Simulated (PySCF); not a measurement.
# H₃PtS₃−: ligand-field states

What do calculations give for the ligand-field states of H₃PtS₃−?

Computed with PySCF 2.14.0 and routines of our own; the level stands in each step. Atoms count from 0.

## Step 1: The starting structure

7 atoms, charge -1, states of the metal's open shell are computed; geometry from: model geometry, bond lengths from ionic radii.

## Step 2: Ligand-field states: state-averaged CASSCF

What the job is given:

```
{"job": {"kind": "lf", "basis": {"metal": "x2c-TZVPall", "ligand": "x2c-SVPall"}, "nevpt": true}, "charge": -1, "metal": "Pt", "open_shell": "d8"}
Pt     0.000000     0.000000     0.000000
S      2.360000     0.000000     0.000000
H      2.610000     1.320000     0.000000
S     -1.180000     2.043820     0.000000
H     -2.448154     1.600326     0.000000
S     -1.180000    -2.043820     0.000000
H     -0.161846    -2.920326     0.000000
```

Method: state-averaged CASSCF of the metal d shell, SC-NEVPT2 on the averaged canonical orbitals, state-interaction spin-orbit coupling.

Launch:

```console
> OMP_NUM_THREADS=1 python lf_run.py task.json out
```

One launch serves the whole session: the jobs run in the order shown.

The program printed:

```text
basis functions 150, electrons 130, active (8e, 5o)
stage 1: DIIS on the effective Fock matrix, level shift 0.30
cycle   1  E = -19605.4982280518  dE = -1.961e+04  max|g| = 2.458e+00
cycle   2  E = -19608.2414654920  dE = -2.743e+00  max|g| = 1.405e+00
cycle   3  E = -19609.3497638413  dE = -1.108e+00  max|g| = 1.329e+00
cycle   4  E = -19610.1545904076  dE = -8.048e-01  max|g| = 2.777e-01
cycle   5  E = -19610.2610934801  dE = -1.065e-01  max|g| = 6.415e-02
cycle   6  E = -19610.2684998073  dE = -7.406e-03  max|g| = 4.101e-02
cycle   7  E = -19610.2713938785  dE = -2.894e-03  max|g| = 2.088e-02
cycle   8  E = -19610.2721819704  dE = -7.881e-04  max|g| = 8.109e-03
cycle   9  E = -19610.2723784148  dE = -1.964e-04  max|g| = 3.527e-03
cycle  10  E = -19610.2724377818  dE = -5.937e-05  max|g| = 2.436e-03
cycle  11  E = -19610.2724549022  dE = -1.712e-05  max|g| = 1.603e-03
...
cycle  33  E = -19610.2724639237  dE = -5.224e-09  max|g| = 4.051e-05
cycle  34  E = -19610.2724639271  dE = -3.398e-09  max|g| = 3.526e-05
cycle  35  E = -19610.2724639305  dE = -3.376e-09  max|g| = 3.157e-05
cycle  36  E = -19610.2724639312  dE = -7.494e-10  max|g| = 3.117e-05
cycle  37  E = -19610.2724639317  dE = -4.438e-10  max|g| = 3.055e-05
cycle  38  E = -19610.2724639319  dE = -2.328e-10  max|g| = 2.989e-05
cycle  39  E = -19610.2724639327  dE = -8.222e-10  max|g| = 2.761e-05
cycle  40  E = -19610.2724639332  dE = -4.620e-10  max|g| = 2.635e-05
stage 2: quasi-Newton rotations from the point of smallest gradient
cycle  42  E = -19610.2724639358  dE = -2.623e-09  max|g| = 3.667e-05
cycle  43  E = -19610.2724639378  dE = -1.965e-09  max|g| = 8.127e-06
converged average energy = -19610.2724639378

 mult deg   label        CASSCF/cm-1   NEVPT2/cm-1
   3   1   3A'                 0.0           0.0
   3   1   3A''             -101.0        1372.3
   3   1   3A''             1018.6        1832.2
   3   2   3E''             1920.7        3820.8
   1   2   1E'              6579.9        5410.4
   1   1   1A'              8140.9        6201.7
   1   2   1E''             8556.2        8301.4
   3   2   3E'              2450.6        8413.3
   3   1   3A'              8196.7        9022.0
   1   1   1A''            10730.4       10370.1
   1   2   1E'              8329.7       11769.3
   1   1   1A''            12826.1       12063.0
   1   2   1E'             17696.3       18318.9
   3   2   3E''            15333.2       19236.6
   1   1   1A'             23141.6       26569.6
   1   2   1E''            22263.8       26672.2
   1   1   1A'             38465.3       39215.8

spin-orbit levels / cm-1
      0.00  x1  3A' 0.71 3E'' 0.18 1A' 0.10
    124.06  x2  3A'' 0.49 3A'' 0.40 1E' 0.11
   1035.79  x2  3A' 0.54 3E'' 0.37 1E'' 0.07
   3687.84  x1  3A'' 0.69 3E' 0.27 1A'' 0.04
   3919.43  x1  3A'' 0.64 3E' 0.30 1A'' 0.05
   4166.79  x2  3E'' 0.65 3E' 0.26
   5591.46  x1  3E'' 0.42 1A' 0.36 3A' 0.17
   7124.74  x2  3A'' 0.39 1E' 0.21 3A'' 0.18
   7996.36  x2  3A' 0.35 1E'' 0.35 3E' 0.19
   8693.20  x2  3A' 0.44 3E'' 0.38 1E'' 0.16
   9491.05  x1  3E'' 1.00
  10954.08  x1  3E' 0.47 3A'' 0.35 1A'' 0.18
  11058.10  x1  3E' 0.57 3A'' 0.31 1A'' 0.12
  11475.39  x2  1E' 0.68 3A'' 0.17 3E'' 0.08
  13790.60  x1  3A' 0.69 1A' 0.21 3E'' 0.04
  13873.01  x2  3E' 0.34 1E' 0.33 3E'' 0.17
  14658.70  x2  3A' 0.51 3E' 0.42 1E'' 0.07
  16727.23  x1  1A'' 0.76 3E' 0.23
  16930.43  x1  3E'' 0.31 1A' 0.31 3A' 0.22
  17840.45  x2  3E'' 0.32 3E' 0.27 3A'' 0.14
  18087.98  x1  1A'' 0.84 3E' 0.16
  21215.40  x2  1E'' 0.35 3E' 0.30 3E'' 0.20
  22341.92  x2  1E' 0.66 1E' 0.17 3E'' 0.09
  23267.44  x1  3E'' 0.74 1A' 0.14 3A' 0.04
  24547.59  x2  3E'' 0.88 3A' 0.06 3E' 0.04
  25682.06  x1  3E'' 1.00
  27313.58  x2  3E'' 0.48 1E' 0.28 1E' 0.16
  32153.00  x1  1A' 0.95
  32536.00  x2  1E'' 0.92
  47550.43  x1  1A' 0.85 3E'' 0.14
```

Run time: 21 s. Hardware: 1 thread of Arm Neoverse V2, shared host; peak memory 0.39 GiB.

Warnings kept with the result: strongly covalent, metal-shell active space is small for this complex; spin Hamiltonian not valid, low-lying orbital states.

From this job:

```csv
quantity,value
spin-orbit constant ζ,3516 cm⁻¹
```

Powder susceptibility:

```csv
T (K),χT (cm³ K/mol),μ(eff)
2,0.006,0.21
5,0.015,0.34
10,0.029,0.48
20,0.058,0.68
30,0.095,0.87
50,0.221,1.33
75,0.429,1.85
100,0.615,2.22
150,0.874,2.64
200,1.043,2.89
250,1.166,3.05
300,1.263,3.18
```

## Step 3: Ligand-field states: state-averaged CASSCF (pyramidal angle at 95°)

What the job is given:

```
{"job": {"kind": "lf", "basis": {"metal": "x2c-TZVPall", "ligand": "x2c-SVPall"}, "nevpt": true, "reuse": true}, "charge": -1, "metal": "Pt", "open_shell": "d8"}
Pt     0.000000     0.000000     0.000000
S      2.351019     0.000000    -0.205688
H      2.600068     1.320000    -0.227476
S     -1.175510     2.036043    -0.205688
H     -2.443188     1.591725    -0.227476
S     -1.175510    -2.036043    -0.205688
H     -0.156881    -2.911725    -0.227476
```

Level: state-averaged CASSCF of the metal d shell, SC-NEVPT2 on the averaged canonical orbitals, state-interaction spin-orbit coupling.

The program printed:

```text
basis functions 150, electrons 130, active (8e, 5o)
start from the orbitals of the previous structure
stage 1: DIIS on the effective Fock matrix, level shift 0.30
cycle   1  E = -19609.6856892868  dE = -1.961e+04  max|g| = 4.039e+01
cycle   2  E = -19610.2084240144  dE = -5.227e-01  max|g| = 2.133e-01
cycle   3  E = -19610.2575288014  dE = -4.910e-02  max|g| = 8.831e-02
cycle   4  E = -19610.2674446045  dE = -9.916e-03  max|g| = 4.866e-02
cycle   5  E = -19610.2696264635  dE = -2.182e-03  max|g| = 2.765e-02
cycle   6  E = -19610.2703820397  dE = -7.556e-04  max|g| = 1.549e-02
cycle   7  E = -19610.2706427724  dE = -2.607e-04  max|g| = 8.396e-03
cycle   8  E = -19610.2707503917  dE = -1.076e-04  max|g| = 5.305e-03
cycle   9  E = -19610.2707875531  dE = -3.716e-05  max|g| = 3.483e-03
cycle  10  E = -19610.2708004849  dE = -1.293e-05  max|g| = 2.244e-03
cycle  11  E = -19610.2708043357  dE = -3.851e-06  max|g| = 1.512e-03
cycle  12  E = -19610.2708057359  dE = -1.400e-06  max|g| = 9.708e-04
cycle  13  E = -19610.2708062687  dE = -5.328e-07  max|g| = 5.459e-04
cycle  14  E = -19610.2708063748  dE = -1.061e-07  max|g| = 3.207e-04
cycle  15  E = -19610.2708065279  dE = -1.531e-07  max|g| = 2.133e-04
cycle  16  E = -19610.2708065864  dE = -5.848e-08  max|g| = 1.364e-04
cycle  17  E = -19610.2708065965  dE = -1.014e-08  max|g| = 1.084e-04
cycle  18  E = -19610.2708065860  dE =  1.047e-08  max|g| = 1.248e-04
cycle  19  E = -19610.2708065744  dE =  1.169e-08  max|g| = 1.374e-04
cycle  20  E = -19610.2708065544  dE =  1.996e-08  max|g| = 1.545e-04
cycle  21  E = -19610.2708065071  dE =  4.729e-08  max|g| = 1.875e-04
cycle  22  E = -19610.2708064270  dE =  8.007e-08  max|g| = 2.308e-04
cycle  23  E = -19610.2708062811  dE =  1.460e-07  max|g| = 2.915e-04
cycle  24  E = -19610.2708059997  dE =  2.814e-07  max|g| = 3.832e-04
cycle  25  E = -19610.2708053236  dE =  6.761e-07  max|g| = 5.500e-04
cycle  26  E = -19610.2708038705  dE =  1.453e-06  max|g| = 8.059e-04
cycle  27  E = -19610.2708006069  dE =  3.264e-06  max|g| = 1.205e-03
stage 2: quasi-Newton rotations from the point of smallest gradient
cycle  29  E = -19610.2708066365  dE = -4.003e-08  max|g| = 5.277e-05
cycle  30  E = -19610.2708066493  dE = -1.277e-08  max|g| = 2.356e-05
cycle  31  E = -19610.2708066497  dE = -3.638e-10  max|g| = 1.010e-05
cycle  32  E = -19610.2708066498  dE = -1.128e-10  max|g| = 2.457e-06
converged average energy = -19610.2708066498

 mult deg   label        CASSCF/cm-1   NEVPT2/cm-1
   3   1   3A                  0.0           0.0
   3   1   3A               3305.9        3958.1
   3   1   3A               4634.4        5639.6
   1   2   1E               8056.2        5813.0
   3   2   3E               3902.9        6758.3
   1   1   1A              10400.2        8192.8
   3   2   3E               5059.3        9472.2
   3   1   3A              10428.0       11091.7
   1   1   1A              13060.1       12503.0
   1   2   1E              12250.6       12704.5
   1   2   1E               9952.9       12919.4
   1   1   1A              14864.0       13795.5
   1   2   1E              20090.9       20576.0
   3   2   3E              17606.9       21233.1
   1   2   1E              24559.7       28656.3
   1   1   1A              25579.8       28947.3
   1   1   1A              40743.3       41010.9

spin-orbit levels / cm-1
      0.00  x2  3A 0.62 3A 0.24 1E 0.04
    449.89  x1  3A 0.73 3E 0.16 1A 0.07
   3067.02  x2  3E 0.30 3A 0.23 1E 0.17
   4446.36  x1  3A 0.53 3E 0.25 3E 0.16
   5184.41  x1  3A 0.54 3E 0.29 1A 0.07
   5720.63  x1  3E 0.50 3E 0.37 3A 0.07
   5720.64  x1  3E 0.50 3E 0.37 3A 0.07
   7358.22  x1  1A 0.33 3E 0.30 3A 0.21
   7943.30  x2  3A 0.26 1E 0.24 1E 0.15
   8553.96  x1  1E 0.20 3E 0.19 3E 0.14
   8553.97  x1  1E 0.20 3E 0.19 3E 0.14
  10806.87  x1  3E 0.29 3E 0.23 3A 0.18
  10942.79  x1  3E 0.49 3A 0.39 1A 0.06
  10970.39  x2  3A 0.47 3E 0.28 1E 0.10
  12679.44  x1  3E 0.54 3E 0.32 3A 0.07
  13499.29  x2  1E 0.30 1E 0.24 3A 0.23
  14182.42  x2  3E 0.29 3E 0.29 1E 0.21
  15056.86  x1  3A 0.66 1A 0.22 3A 0.03
  15663.87  x2  3E 0.51 3A 0.28 1E 0.14
  17624.70  x1  1A 0.82 3E 0.15
  18445.53  x1  3E 0.27 3E 0.22 3A 0.15
  18445.54  x1  3E 0.27 3E 0.22 3A 0.15
  18672.18  x1  1A 0.85 3E 0.10
  19032.09  x1  1A 0.23 3E 0.18 3A 0.18
  22319.18  x2  1E 0.32 3E 0.19 1E 0.16
  23650.73  x2  1E 0.44 1E 0.21 3E 0.17
  24517.89  x1  3E 0.70 1A 0.14 3A 0.05
  25668.80  x2  3E 0.86 3A 0.06 3E 0.03
  26722.18  x1  3E 1.00
  28476.06  x2  3E 0.46 1E 0.33 1E 0.11
```

It took 13 s on 1 thread of Arm Neoverse V2, shared host; peak memory 0.41 GiB.

Warnings kept with the result: strongly covalent, metal-shell active space is small for this complex.

In short:

```csv
quantity,value
spin-orbit constant ζ,3519 cm⁻¹
```

Powder susceptibility:

```
T (K)  χT (cm³ K/mol)  μ(eff)
    2           1.244    3.15
   20           1.274    3.19
  100           1.408    3.36
  300           1.612    3.59
```

## Step 4: Ligand-field states: state-averaged CASSCF (pyramidal angle at 100°)

What the job is given:

```
{"job": {"kind": "lf", "basis": {"metal": "x2c-TZVPall", "ligand": "x2c-SVPall"}, "nevpt": true, "reuse": true}, "charge": -1, "metal": "Pt", "open_shell": "d8"}
Pt     0.000000     0.000000     0.000000
S      2.324146     0.000000    -0.409810
H      2.570348     1.320000    -0.453222
S     -1.162073     2.012770    -0.409810
H     -2.428328     1.565987    -0.453222
S     -1.162073    -2.012770    -0.409810
H     -0.142021    -2.885987    -0.453222
```

Level: state-averaged CASSCF of the metal d shell, SC-NEVPT2 on the averaged canonical orbitals, state-interaction spin-orbit coupling.

The program printed:

```text
basis functions 150, electrons 130, active (8e, 5o)
start from the orbitals of the previous structure
stage 1: DIIS on the effective Fock matrix, level shift 0.30
cycle   1  E = -19609.6936135262  dE = -1.961e+04  max|g| = 4.053e+01
cycle   2  E = -19610.2047089551  dE = -5.111e-01  max|g| = 2.286e-01
cycle   3  E = -19610.2526271464  dE = -4.792e-02  max|g| = 8.598e-02
cycle   4  E = -19610.2624194510  dE = -9.792e-03  max|g| = 4.858e-02
cycle   5  E = -19610.2646228352  dE = -2.203e-03  max|g| = 2.739e-02
cycle   6  E = -19610.2654052006  dE = -7.824e-04  max|g| = 1.561e-02
cycle   7  E = -19610.2656789490  dE = -2.737e-04  max|g| = 8.623e-03
cycle   8  E = -19610.2657927446  dE = -1.138e-04  max|g| = 5.557e-03
cycle   9  E = -19610.2658321563  dE = -3.941e-05  max|g| = 3.701e-03
cycle  10  E = -19610.2658461576  dE = -1.400e-05  max|g| = 2.390e-03
...
cycle  34  E = -19610.2658530113  dE =  1.641e-08  max|g| = 9.257e-05
cycle  35  E = -19610.2658529758  dE =  3.543e-08  max|g| = 1.338e-04
cycle  36  E = -19610.2658529008  dE =  7.505e-08  max|g| = 1.941e-04
cycle  37  E = -19610.2658527418  dE =  1.590e-07  max|g| = 2.821e-04
cycle  38  E = -19610.2658524020  dE =  3.398e-07  max|g| = 4.112e-04
cycle  39  E = -19610.2658516855  dE =  7.165e-07  max|g| = 5.982e-04
cycle  40  E = -19610.2658501482  dE =  1.537e-06  max|g| = 8.736e-04
stage 2: quasi-Newton rotations from the point of smallest gradient
cycle  42  E = -19610.2658530439  dE = -1.612e-09  max|g| = 1.056e-05
cycle  43  E = -19610.2658530443  dE = -4.402e-10  max|g| = 1.001e-05
cycle  44  E = -19610.2658530444  dE = -7.640e-11  max|g| = 4.066e-06
converged average energy = -19610.2658530444

 mult deg   label        CASSCF/cm-1   NEVPT2/cm-1
   3   1   3A                  0.0           0.0
   1   2   1E               8496.4        6409.1
   3   1   3A               5378.0        6658.0
   3   2   3E               5501.5        9228.3
   1   1   1A              12333.0       10450.5
   3   1   3A               9176.3       11120.6
   3   2   3E               7607.7       11746.6
   3   1   3A              12318.3       13733.1
   1   2   1E              11912.8       15203.4
   1   1   1A              15227.0       15258.8
   1   1   1A              16285.4       15603.0
   1   2   1E              15696.2       16661.9
   3   2   3E              19618.8       23603.3
   1   2   1E              22549.9       23839.5
   1   2   1E              26637.9       31000.1
   1   1   1A              27977.3       32203.5
   1   1   1A              42797.6       42905.3

spin-orbit levels / cm-1
      0.00  x2  3A 0.78 3A 0.13 3E 0.04
    194.79  x1  3A 0.81 3E 0.13 1A 0.04
   4384.99  x1  1E 0.41 3A 0.22 3E 0.21
   4385.00  x1  1E 0.41 3A 0.22 3E 0.21
   6107.31  x1  3A 0.50 3E 0.23 3E 0.22
   7469.74  x1  3E 0.46 3E 0.42 3A 0.04
   7469.77  x1  3E 0.46 3E 0.42 3A 0.04
   8099.39  x1  3E 0.46 3A 0.34 1A 0.12
   8681.64  x1  1E 0.28 3E 0.21 3A 0.19
   8681.67  x1  1E 0.28 3E 0.21 3A 0.19
   8977.13  x1  1A 0.42 3E 0.23 3A 0.19
  10116.14  x2  3A 0.28 1E 0.18 3E 0.17
  12473.09  x1  3E 0.37 3A 0.27 3A 0.14
  12660.02  x1  3E 0.47 3A 0.43 1A 0.05
  13733.22  x2  3A 0.56 3E 0.18 1E 0.10
  14451.98  x1  3E 0.61 3E 0.28 3A 0.06
  15683.88  x1  3A 0.38 3E 0.31 3E 0.15
  15683.90  x1  3A 0.38 3E 0.31 3E 0.15
  16365.65  x2  1E 0.28 3E 0.20 3A 0.15
  16929.22  x1  3A 0.65 1A 0.16 3A 0.07
  17718.56  x2  3E 0.52 1E 0.18 3E 0.13
  19397.19  x1  1A 0.73 3E 0.14 1A 0.09
  19493.35  x1  1A 0.64 3E 0.15 1A 0.11
  20264.45  x1  3E 0.25 3A 0.18 3E 0.16
  20264.47  x1  3E 0.25 3A 0.18 3E 0.16
  21209.16  x1  3A 0.25 3E 0.17 1A 0.17
  23599.98  x2  1E 0.41 3E 0.17 3E 0.12
  25359.91  x2  1E 0.40 3E 0.33 1E 0.18
  26330.23  x1  3E 0.64 1A 0.13 3A 0.07
  27410.45  x2  3E 0.82 3A 0.06 1E 0.04
```

It took 17 s on 1 thread of Arm Neoverse V2, shared host; peak memory 0.41 GiB.

Warnings kept with the result: strongly covalent, metal-shell active space is small for this complex.

Key values:

| quantity | value |
| --- | --- |
| spin-orbit constant ζ | 3526 cm⁻¹ |

Powder susceptibility:

```
T (K)  χT (cm³ K/mol)  μ(eff)
    2           1.002    2.83
   20           1.091    2.95
  100           1.413    3.36
  300           1.602    3.58
```

[end of part 1 of 2]
